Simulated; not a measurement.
# A Ca vacancy in rocksalt CaO, 63 atoms, charge −2, part 3 of 3

PAW.

**5. Single point with HSE06**

The input, in.yaml:

```yaml
crystal:
  lattice:
    - [9.535200, 0.000000, 0.000000]
    - [0.000000, 9.535200, 0.000000]
    - [0.000000, 0.000000, 9.535200]
  atoms:
    - { symbol: O, position: [0.249084, 0.997789, 0.998119] }
    - { symbol: O, position: [0.246849, 0.002828, 0.499035] }
    - { symbol: O, position: [0.246729, 0.498672, 0.003357] }
    - { symbol: O, position: [0.237348, 0.504851, 0.505181] }
    - { symbol: O, position: [0.750415, 0.997095, 0.997415] }
    - { symbol: O, position: [0.753229, 0.002795, 0.498150] }
    - { symbol: O, position: [0.753135, 0.497762, 0.003132] }
    - { symbol: O, position: [0.748831, 0.511639, 0.512155] }
    - { symbol: O, position: [0.999714, 0.247756, 0.001792] }
    - { symbol: O, position: [0.997860, 0.252577, 0.500834] }
    - { symbol: O, position: [0.997975, 0.748712, 0.996947] }
    - { symbol: O, position: [0.999994, 0.754444, 0.495113] }
    - { symbol: O, position: [0.500480, 0.245019, 0.004557] }
    - { symbol: O, position: [0.500096, 0.237422, 0.499831] }
    - { symbol: O, position: [0.500174, 0.749740, 0.012095] }
    - { symbol: O, position: [0.492786, 0.774383, 0.475213] }
    - { symbol: O, position: [0.999790, 0.001437, 0.248172] }
    - { symbol: O, position: [0.997858, 0.996575, 0.749107] }
    - { symbol: O, position: [0.997813, 0.500441, 0.253027] }
    - { symbol: O, position: [0.999973, 0.494703, 0.754877] }
    - { symbol: O, position: [0.500460, 0.004366, 0.245258] }
    - { symbol: O, position: [0.500126, 0.011746, 0.750078] }
    - { symbol: O, position: [0.500099, 0.499513, 0.237854] }
    - { symbol: O, position: [0.491862, 0.474862, 0.774725] }
    - { symbol: O, position: [0.249084, 0.251404, 0.251799] }
    - { symbol: O, position: [0.246707, 0.246169, 0.750878] }
    - { symbol: O, position: [0.246881, 0.750510, 0.246747] }
    - { symbol: O, position: [0.237427, 0.744292, 0.744638] }
    - { symbol: O, position: [0.750419, 0.252142, 0.252535] }
    - { symbol: O, position: [0.753111, 0.246457, 0.751784] }
    - { symbol: O, position: [0.753273, 0.751416, 0.246774] }
    - { symbol: O, position: [0.748815, 0.737487, 0.737972] }
    - { symbol: Ca, position: [0.000185, 0.997458, 0.997888] }
    - { symbol: Ca, position: [0.002301, 0.005558, 0.499390] }
    - { symbol: Ca, position: [0.002353, 0.499031, 0.005952] }
    - { symbol: Ca, position: [0.998812, 0.500811, 0.501187] }
    - { symbol: Ca, position: [0.499285, 0.994226, 0.994630] }
    - { symbol: Ca, position: [0.498785, 0.001779, 0.502015] }
    - { symbol: Ca, position: [0.498804, 0.501499, 0.002141] }
    - { symbol: Ca, position: [0.253160, 0.249098, 0.000452] }
    - { symbol: Ca, position: [0.258286, 0.258074, 0.502555] }
    - { symbol: Ca, position: [0.258194, 0.747052, 0.991498] }
    - { symbol: Ca, position: [0.249546, 0.750482, 0.499144] }
    - { symbol: Ca, position: [0.746904, 0.247211, 0.002271] }
    - { symbol: Ca, position: [0.740762, 0.256887, 0.502729] }
    - { symbol: Ca, position: [0.740744, 0.746842, 0.992781] }
    - { symbol: Ca, position: [0.763284, 0.760421, 0.489005] }
    - { symbol: Ca, position: [0.253206, 0.000106, 0.249525] }
    - { symbol: Ca, position: [0.258204, 0.991250, 0.747427] }
    - { symbol: Ca, position: [0.258155, 0.502099, 0.258425] }
    - { symbol: Ca, position: [0.249580, 0.498652, 0.750864] }
    - { symbol: Ca, position: [0.746756, 0.001852, 0.247728] }
    - { symbol: Ca, position: [0.740797, 0.992285, 0.747173] }
    - { symbol: Ca, position: [0.740844, 0.502367, 0.257143] }
    - { symbol: Ca, position: [0.763600, 0.488702, 0.760856] }
    - { symbol: Ca, position: [0.000182, 0.251703, 0.252165] }
    - { symbol: Ca, position: [0.002303, 0.243560, 0.750497] }
    - { symbol: Ca, position: [0.002334, 0.750172, 0.244015] }
    - { symbol: Ca, position: [0.998817, 0.748430, 0.748770] }
    - { symbol: Ca, position: [0.499277, 0.254932, 0.255304] }
    - { symbol: Ca, position: [0.498847, 0.247403, 0.748016] }
    - { symbol: Ca, position: [0.498659, 0.747437, 0.247813] }
    - { symbol: Ca, position: [0.542336, 0.624698, 0.625233] }
  symmetry: { detect: false }
kpoints:
  mp_grid: { grid: [1, 1, 1], shift: [0.25, 0.25, 0.25] }
hamiltonian:
  xc: hse06
total_charge: -2
scf:
  occupations: { method: fermi_dirac, width: 0.01 }
output:
  forces: true
  eigenvalues: true
  populations: true
  charged_corrections: { epsilon: 11.9 }
  eigenstates: { kpoints: [[0.25, 0.25, 0.25]], e_range: [-6.0, 6.0], localisation: true }
```

Launch:

```sh
$ dft run in.yaml --threads 8 --pin off --max-ram 118750MiB --runs-dir r --events-out ev --progress --plain --backend cuda --devices 0, --max-vram 170GiB
```

The log of this run was not kept. Its report gave:

```
                   item             value
            plane waves             16879
               k points                 1
                  bands               315
              electrons               504
         SCF iterations                16
   outer exchange loops                 2
       free energy (eV)       -74582.2793
E at zero smearing (eV)       -74582.2793
      Fermi energy (eV)             9.580
   largest force (eV/Å)  0.105 on atom 63
     monopole term (eV)             0.720
```

Wall time 12 s (1 × NVIDIA GB200 with 8 threads of Arm Neoverse-V2, shared host); peak host memory 2.9 GiB.

At the single k point (¼, ¼, ¼) the filled levels end at 6.689 eV and the empty ones begin at 12.471 eV, a spacing of 5.78 eV. This point lies off Γ, so the spacing can exceed the gap by much.

The states next to the gap (eigenstates.tsv), from the top filled level:

```
level (eV)  spin  filling  atoms sharing it  main element  its share  largest atom
     -0.42  both     2.00              22.5             O       0.92             –
     -0.30  both     2.00              13.2             O       0.92    O23 (0.13)
     -0.16  both     2.00              14.9             O       0.93    O22 (0.12)
     -0.13  both     2.00              10.1             O       0.92    O14 (0.13)
      0.00  both     2.00               9.5             O       0.93    O15 (0.14)
      5.78  both     0.00              43.6            Ca       0.68             –
      5.86  both     0.00              52.7            Ca       0.67             –
      5.88  both     0.00              51.5            Ca       0.67             –
```

**6. Summary of results**

What follows sums up all 3 parts.

| level | time | top filled to lowest empty (eV) |
| --- | --- | --- |
| PBEsol, relaxation | 3.1 s (GPU) | 3.94 |
| HSE06 | 12 s (GPU) | 5.73 |
| HSE06, at the band's top | 12 s (GPU) | 5.78 |

| quantity | value |
| --- | --- |
| relaxation | 4 recorded steps, 2.29 eV gained |
| largest shift | 0.19 Å (O4) |
| barrier forwards, backwards | 2.02, 2.02 eV |
| jump | Ca by 3.19 Å |
| band iterations | 14 |
| top less start by HSE06 | 2.17 eV |

**Reading.** Relaxation gains 2.29 eV, with shifts up to 0.19 Å (O4). Part of this undoes the random shake of the start. The PBEsol barrier is 2.02 eV forwards and 2.02 eV back, about 78 times kT at 300 K, without charge corrections. The cell's size and k points aren't converged for it. The program's check left the order of the top open. On the same two geometries HSE06 gives 2.17 eV. At the same k points, PBEsol gives a spacing 1.78 eV smaller than the 5.73 eV of HSE06. In a defect cell this spacing can involve defect levels, so it need not be the gap.
